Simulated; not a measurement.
# RaTe (wurtzite): from the first guess to the electronic structure

Aim: bring RaTe (wurtzite) to zero pressure, then compute its bands, density of states and charges. The cell was built by placing the elements on the sites of a structure type; the runs don't test whether it is the stable form.

Method: DFT PBE, scalar-relativistic, plane waves, PAW.

3 further runs of the same task are left out: 3 that didn't finish.

### 1 The structure to begin with

Symmetry: P6_3mc, No. 186, hexagonal system. The conventional cell has a = 5.994 Å, b = 5.994 Å, c = 9.817 Å, α = 90.00°, β = 90.00°, γ = 120.00°. Ra (site symmetry 3m) is surrounded by 4 Te at 3.67 to 3.68 Å. Te (site symmetry 3m) has 4 Ra at 3.67 to 3.68 Å as nearest neighbours.

Structure file:

```cif
data_structure
_symmetry_space_group_name_H-M 'P 1'
_symmetry_Int_Tables_number 1
_cell_length_a 5.9942
_cell_length_b 5.9942
_cell_length_c 9.8170
_cell_angle_alpha 90.000
_cell_angle_beta 90.000
_cell_angle_gamma 120.000
_cell_volume 305.47
loop_
_atom_site_label
_atom_site_type_symbol
_atom_site_fract_x
_atom_site_fract_y
_atom_site_fract_z
_atom_site_occupancy
Ra1 Ra 0.66667 0.33333 0.00000 1
Ra2 Ra 0.33333 0.66667 0.50000 1
Te1 Te 0.66667 0.33333 0.62520 1
Te2 Te 0.33333 0.66667 0.12520 1
```

### 2 The first run (PBE, 4×4×2 mesh)

input.yaml reads:

```yaml
crystal:
  lattice:
    - [5.9941533577, 0.0, 0.0]
    - [-2.9970766788, 5.1910890818, 0.0]
    - [0.0, 0.0, 9.817039246]
  atoms:
    - { symbol: Ra, position: [0.6666666667, 0.3333333333, 0.0] }
    - { symbol: Ra, position: [0.3333333333, 0.6666666667, 0.5] }
    - { symbol: Te, position: [0.6666666667, 0.3333333333, 0.6252] }
    - { symbol: Te, position: [0.3333333333, 0.6666666667, 0.1252] }
basis:
  ecutwfc: 600
  ecutrho_ratio: 5
kpoints:
  mp_grid: { grid: [4, 4, 2] }
hamiltonian:
  xc: pbe
scf:
  occupations: { method: gaussian, width: 0.05 }
output:
  forces: true
  stress: true
  eigenvalues: true
```

Launch:

```
$ dft run input.yaml --threads 2 --pin off --max-ram 3072MiB --backend cpu --events-out ev --progress --plain --runs-dir out
```

Further steps of the session: Shape and atoms relaxed at this volume (PBE, 4×4×2 mesh); A step to a new volume, shape and atoms relaxed (PBE, 4×4×2 mesh); A step to a new volume, shape and atoms relaxed (PBE, 4×4×2 mesh); A step to a new volume, shape and atoms relaxed (PBE, 4×4×2 mesh); Next volume: 64.601 Å³/atom, shape and atoms relaxed (PBE, 4×4×2 mesh); Next volume: 61.371 Å³/atom, shape and atoms relaxed (PBE, 4×4×2 mesh); Next volume: 59.180 Å³/atom, shape and atoms relaxed (PBE, 4×4×2 mesh); The same volume on a finer mesh, shape and atoms relaxed; Next volume: 58.943 Å³/atom, shape and atoms relaxed; A step to a new volume, shape and atoms relaxed; A single point with the electronic structure.

**Question.** What will these runs give? Wanted: space group; conventional cell; volume; pressure; gap; Bader charges; highest ELF outside the cores.

**Answer**, as computed:

| quantity | value |
| --- | --- |
| space group | P6_3/mmc (No. 194) |
| conventional cell | a = 6.133 Å, b = 6.133 Å, c = 7.216 Å, α = 90.00°, β = 90.00°, γ = 120.00° |
| volume | 58.760 Å³/atom |
| pressure | 0.00 GPa |
| gap | 2.04 eV on the path, direct |
| Bader charges | Ra +1.40; Te -1.40 e |
| highest ELF outside the cores | 0.76, about 1.4 Å from Te |

From the first run shown, the volume went from 76.37 to 58.76 Å³/atom (-23.1 %) in 11 runs, where the pressure is zero within 0.01 GPa. Relaxing shape and atoms at fixed volume gained 41 meV/atom in step 6. The shape changed strongly (edges by +2, +2, -26 %), so the end may no longer be the structure type named at the start. The space group found at 0.01 Å changed from P6_3mc to P6_3/mmc. It has a direct gap of 2.04 eV on the path (valence top at Γ, conduction bottom at Γ); the top 0.3 eV of the valence band is led by Te 5p (98 % of the projected weight), the lowest 0.5 eV of the conduction band by Ra 7s (74 % of the projected weight). It is the Kohn-Sham gap of a semilocal functional; such gaps usually fall short of measured ones. Bader charges of up to 1.4 e point to polar bonding. The Bader partition leaves Ra most positive, at +1.40 e. Spin–orbit coupling is left out, though the cell holds Ra; in elements this heavy it can shift levels and gaps by tenths of an eV.

Wall times with 4 atoms in the input: PBE fixed-volume relaxation (10 runs), 16 to 88 s each; PBE single point (2 runs), 9.1 s to 2.6 min each. They ran on 2 threads of Arm Neoverse V1. This isn't a like-for-like benchmark. The hosts were shared, so the times are rough. The program was a development build.
